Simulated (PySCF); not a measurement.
# C5H2F2O2: a tour of settings, part 2 of 2

PySCF 2.14.0. Atoms count from 0.

## 4. Excited states and response: LDA/def2-SVP

The job: settings as JSON, then the geometry in Å.

```
{"job": {"kind": "uv", "xc": "LDA", "basis": "def2-SVP", "nstates": 12, "ntriplets": 2, "tda": true, "scf": {"aux": "cc-pvdz-ri", "max_cycle": 66}}, "charge": 0, "multiplicity": 1}
O      2.718843     1.046059     0.257231
C      2.059472     0.077189     0.087833
F      2.653425    -1.134633    -0.070499
C      0.613998    -0.028473     0.017216
C     -0.332639     0.969414     0.130888
C     -1.563677     0.308692    -0.015225
F     -2.768669     0.865550     0.022292
C     -1.296033    -1.024106    -0.205590
O      0.017620    -1.222581    -0.185108
H     -0.155702     2.012038     0.293603
H     -1.941214    -1.866478    -0.358604
```

With the program's defaults for keys left out, this is: TDA LDA/def2-SVP, vertical, gas phase, core orbitals frozen in the response.

The log of the run:

```text
final grid: 112408 points
cycle   1  E = -537.2296901602  dE =  1.708e+00  |g| = 1.044e+00  |ddm| = 4.295e+00
cycle   2  E = -535.9851587133  dE =  1.245e+00  |g| = 2.648e+00  |ddm| = 3.658e+00
cycle   3  E = -537.3703527161  dE = -1.385e+00  |g| = 5.694e-01  |ddm| = 2.895e+00
cycle   4  E = -537.4276249079  dE = -5.727e-02  |g| = 1.879e-01  |ddm| = 6.737e-01
cycle   5  E = -537.4323257729  dE = -4.701e-03  |g| = 8.516e-02  |ddm| = 2.155e-01
cycle   6  E = -537.4336779572  dE = -1.352e-03  |g| = 3.862e-02  |ddm| = 1.144e-01
cycle   7  E = -537.4340435256  dE = -3.656e-04  |g| = 8.485e-03  |ddm| = 4.555e-02
cycle   8  E = -537.4340573733  dE = -1.385e-05  |g| = 3.296e-03  |ddm| = 1.103e-02
cycle   9  E = -537.4340598187  dE = -2.445e-06  |g| = 8.080e-04  |ddm| = 3.844e-03
cycle  10  E = -537.4340598801  dE = -6.135e-08  |g| = 5.962e-04  |ddm| = 1.560e-03
cycle  11  E = -537.4340599649  dE = -8.481e-08  |g| = 2.757e-04  |ddm| = 8.115e-04
cycle  12  E = -537.4340599819  dE = -1.703e-08  |g| = 6.392e-05  |ddm| = 2.828e-04
cycle  13  E = -537.4340599826  dE = -6.735e-10  |g| = 3.190e-05  |ddm| = 8.076e-05
cycle  14  E = -537.4340599828  dE = -1.696e-10  |g| = 2.574e-06  |ddm| = 3.067e-05
converged SCF energy = -537.4340599828

Static polarisability (au): isotropic 56.267, principal 27.838 56.857 84.106

Singlet excitations
state   eV       nm        f      main configurations
  1   4.6820    264.8   0.00055   H-1->L 1.00
  2   5.0420    245.9   0.21244   H->L 0.64, H-2->L 0.24
  3   6.0317    205.6   0.36088   H-2->L 0.62, H->L 0.27
  4   6.3389    195.6   0.00013   H-3->L 0.99
  5   6.7750    183.0   0.00010   H-5->L 0.99
  6   6.9792    177.6   0.04145   H-4->L 0.78
  7   7.0707    175.3   0.00004   H-1->L+1 1.00
  8   7.4886    165.6   0.00139   H->L+2 0.99
  9   7.6490    162.1   0.06655   H-2->L+1 0.42, H->L+1 0.23, H->L+3 0.19
 10   7.7222    160.6   0.00035   H-6->L 0.99
 11   7.9415    156.1   0.07968   H->L+1 0.42, H->L+3 0.36
 12   8.2447    150.4   0.00514   H-1->L+2 0.95

Triplet excitations (Tamm-Dancoff, eV): 3.3863 4.3438
```

Wall time 9.4 s (1 thread of Arm Neoverse V1, shared host); peak memory 0.41 GiB.

It converged, yet the result is unsound: the fitting basis cc-pvdz-ri is not made for Coulomb and exchange fitting here. Its HOMO lies at -6.73 eV, against -7.83 eV in step 3 (PBE0/def2-SVPD), a different level, so the two don't compare directly.

## 5. TDDFT and polarisability: PBE0/def2-SVP

The job, as its differences from that of step 4:

```diff
@@ -1,2 +1,2 @@
-{"job": {"kind": "uv", "xc": "LDA", "basis": "def2-SVP", "nstates": 12, "ntriplets": 2, "tda": true, "scf": {"aux": "cc-pvdz-ri", "max_cycle": 66}}, "charge": 0, "multiplicity": 1}
+{"job": {"kind": "uv", "xc": "PBE0", "basis": "def2-SVP", "nstates": 3, "ntriplets": 0, "tda": false, "scf": {"guess": "1e", "max_cycle": 84}}, "charge": 0, "multiplicity": 1}
 O      2.718843     1.046059     0.257231
```

Level: TDDFT PBE0/def2-SVP, vertical, gas phase, core orbitals frozen in the response.

The log of the run:

```text
final grid: 112408 points
cycle   1  E = -444.4390671869  dE =  3.659e+01  |g| = 1.022e+01  |ddm| = 1.299e+02
cycle   2  E = -324.9986180034  dE =  1.194e+02  |g| = 1.767e+01  |ddm| = 1.314e+02
cycle   3  E = -462.6590311757  dE = -1.377e+02  |g| = 1.350e+01  |ddm| = 4.715e+01
cycle   4  E = -522.5223440990  dE = -5.986e+01  |g| = 7.035e+00  |ddm| = 5.104e+01
cycle   5  E = -514.8547180547  dE =  7.668e+00  |g| = 8.367e+00  |ddm| = 1.843e+01
cycle   6  E = -532.6468292380  dE = -1.779e+01  |g| = 4.241e+00  |ddm| = 1.368e+01
cycle   7  E = -539.3865187966  dE = -6.740e+00  |g| = 2.353e+00  |ddm| = 8.306e+00
cycle   8  E = -540.5756889247  dE = -1.189e+00  |g| = 1.143e+00  |ddm| = 3.549e+00
cycle   9  E = -540.8187128755  dE = -2.430e-01  |g| = 4.707e-01  |ddm| = 1.611e+00
cycle  10  E = -540.8651328396  dE = -4.642e-02  |g| = 1.501e-01  |ddm| = 5.559e-01
cycle  11  E = -540.8693894230  dE = -4.257e-03  |g| = 6.623e-02  |ddm| = 2.005e-01
cycle  12  E = -540.8701746310  dE = -7.852e-04  |g| = 1.922e-02  |ddm| = 6.645e-02
cycle  13  E = -540.8702464646  dE = -7.183e-05  |g| = 6.761e-03  |ddm| = 2.112e-02
cycle  14  E = -540.8702557975  dE = -9.333e-06  |g| = 1.608e-03  |ddm| = 5.884e-03
cycle  15  E = -540.8702563795  dE = -5.820e-07  |g| = 7.698e-04  |ddm| = 2.590e-03
cycle  16  E = -540.8702564703  dE = -9.076e-08  |g| = 3.283e-04  |ddm| = 9.720e-04
cycle  17  E = -540.8702564903  dE = -1.996e-08  |g| = 1.403e-04  |ddm| = 3.796e-04
cycle  18  E = -540.8702564945  dE = -4.193e-09  |g| = 2.462e-05  |ddm| = 1.520e-04
cycle  19  E = -540.8702564945  dE = -3.547e-11  |g| = 1.949e-05  |ddm| = 3.594e-05
converged SCF energy = -540.8702564945

Static polarisability (au): isotropic 54.601, principal 27.666 55.683 80.453

Singlet excitations
state   eV       nm        f      main configurations
  1   5.2060    238.2   0.30092   H->L 0.95
  2   5.2804    234.8   0.00034   H-2->L 0.96
  3   6.1618    201.2   0.10186   H-1->L 0.90
```

Wall time 17 s (1 thread of Arm Neoverse V1, shared host); peak memory 0.63 GiB.

Despite a poor start guess, the SCF converged in 19 cycles.

In short: HOMO -7.69 eV, LUMO -2.06 eV; lowest singlet 5.21 eV.

## 6. Shielding tensors: LC-wPBE/def2-SVP

The job: settings as JSON, then the geometry in Å.

```
{"job": {"kind": "nmr", "xc": "LC-wPBE", "basis": "def2-SVP", "pop": true, "scf": {"max_cycle": 59}}, "charge": 0, "multiplicity": 1}
O      1.438268     0.553365     0.136075
C      1.089461     0.040833     0.046464
F      1.403662    -0.600221    -0.037294
C      0.324805    -0.015062     0.009107
C     -0.175966     0.512820     0.069240
C     -0.827185     0.163298    -0.008054
F     -1.464626     0.457876     0.011792
C     -0.685601    -0.541752    -0.108757
O      0.009321    -0.646745    -0.097922
H     -0.082366     1.064368     0.155316
H     -1.026902    -0.987367    -0.189702
```

Level: GIAO LC-wPBE/def2-SVP NMR shielding, non-relativistic, gas phase.

The log of the run:

```text
final grid: 112408 points
cycle   1  E = -520.4632668805  dE =  4.247e+01  |g| = 3.342e+00  |ddm| = 2.127e+02
cycle   2  E = -518.2039115613  dE =  2.259e+00  |g| = 4.673e+00  |ddm| = 3.359e+02
cycle   3  E = -521.9428676030  dE = -3.739e+00  |g| = 7.447e-01  |ddm| = 3.396e+02
cycle   4  E = -522.0214412673  dE = -7.857e-02  |g| = 2.007e-01  |ddm| = 2.432e+01
cycle   5  E = -522.0277698321  dE = -6.329e-03  |g| = 4.646e-02  |ddm| = 1.102e+01
cycle   6  E = -522.0282144804  dE = -4.446e-04  |g| = 1.375e-02  |ddm| = 2.851e+00
cycle   7  E = -522.0282814534  dE = -6.697e-05  |g| = 6.080e-03  |ddm| = 1.342e+00
cycle   8  E = -522.0283028307  dE = -2.138e-05  |g| = 2.009e-03  |ddm| = 4.952e-01
cycle   9  E = -522.0283079012  dE = -5.070e-06  |g| = 8.521e-04  |ddm| = 1.921e-01
cycle  10  E = -522.0283088421  dE = -9.409e-07  |g| = 3.717e-04  |ddm| = 5.997e-02
cycle  11  E = -522.0283089446  dE = -1.025e-07  |g| = 1.336e-04  |ddm| = 3.633e-02
cycle  12  E = -522.0283089583  dE = -1.373e-08  |g| = 5.313e-05  |ddm| = 1.342e-02
cycle  13  E = -522.0283089601  dE = -1.838e-09  |g| = 2.043e-05  |ddm| = 3.950e-03
cycle  14  E = -522.0283089604  dE = -2.801e-10  |g| = 4.281e-06  |ddm| = 2.174e-03
converged SCF energy = -522.0283089604

GIAO shielding tensors (ppm)
atom      isotropic    diamagn.    paramagn.     s11        s22        s33       span
  0 O      134.379     368.370    -233.991     35.025    155.229    212.883    177.858
  1 C       91.975     301.090    -209.115    -31.374     73.501    233.798    265.172
  2 F      206.507     452.035    -245.528    179.531    199.959    240.033     60.502
  3 C       74.429     246.012    -171.583     -3.100     35.922    190.465    193.564
  4 C      121.153     155.464     -34.310     69.198    130.221    164.042     94.844
  5 C       40.540     293.993    -253.453   -104.922     59.307    167.236    272.158
  6 F      292.217     404.888    -112.671    228.471    312.756    335.425    106.953
  7 C      124.980     260.806    -135.826    110.439    117.166    147.335     36.896
  8 O       83.821     325.511    -241.690    -88.082    -19.832    359.376    447.458
  9 H       48.624      41.677       6.947     28.074     58.106     59.691     31.617
 10 H       46.460      83.115     -36.655     40.182     47.292     51.905     11.723
```

Wall time 28 s (1 thread of Arm Neoverse V1, shared host); peak memory 0.65 GiB.

The run ended normally, but its values are not to be used for the molecule: all coordinates were scaled by 0.529, as when Å and bohr are mixed up. Its HOMO lies at -5.50 eV, against -7.80 eV in step 2 (PBE0/pcSseg-1), a different level, so the two don't compare directly.

## 7. Run by run: electronic excitations

Excitations and ground-state properties, with basis size and wall time:

| run | lowest singlet (eV) | brightest (eV) | f | gap (eV) | α (Å³) | μ (D) | functions | time |
| --- | --- | --- | --- | --- | --- | --- | --- | --- |
| PBE0/def2-SVPD | 5.06 | 5.06 | 0.317 | 5.52 | 9.75 | 3.10 | 208 | 35 s |
| PBE0/def2-SVP | 5.21 | 5.21 | 0.301 | 5.63 | 8.09 | 2.95 | 136 | 17 s |

## 8. Summary of results

What follows sums up all 2 parts.

| quantity | value |
| --- | --- |
| ¹³C shifts against TMS (PBE0/pcSseg-1) | 164.9, 156.2, 143.2, 139.1, 123.1 ppm |
| ¹H shifts against TMS (PBE0/pcSseg-1) | 7.71, 7.69 ppm |
| ¹⁷O shifts against H2O (PBE0/pcSseg-1) | 417.8, 285.9 ppm |
| ¹⁹F shifts against CFCl3 (PBE0/pcSseg-1) | 20.9, -172.7 ppm |
| potential on the surface of density 0.002 e/bohr³, 1st and 99th percentile | -1.34 V and 1.74 V |
| lowest singlet (PBE0/def2-SVPD) | 5.06 eV (245 nm), f = 0.317 |
| lowest triplet | 3.21 eV |
| range of the lowest singlet | 5.06 to 5.21 eV |
| property runs in this session | 5, of which 0 failed and 2 gave unsound results |

**Reading.** Single values in the summary come from the first sound run of each kind (PBE0/pcSseg-1; PBE0/def2-SVPD), which need not be the best level. At PBE0/pcSseg-1: The widest tensor belongs to O0: span 553 ppm, with a paramagnetic part of -483 ppm. NICS(1)zz of -25 ppm above the planar ring from C3 marks a diatropic (aromatic) ring current. By nearest atom (PBE0/pcSseg-1), the HOMO sits on C3, C7 about 28 % each; C5 16 % and the LUMO on C1 20 %; C4, C7 about 15 % each. The first singlet state (HOMO→LUMO 0.95) lies at 5.06 eV and is bright. The lowest triplet lies 1.85 eV below the lowest singlet (triplets in Tamm-Dancoff, singlets in full TDDFT). The lowest singlet runs from 5.06 eV (PBE0/def2-SVPD) to 5.21 eV (PBE0/def2-SVP), while the orbital gap spans 5.52 to 5.63 eV. The lowest state need not be the same one in every run. The runs solved for a few states only, so the brightest column depends on that window.
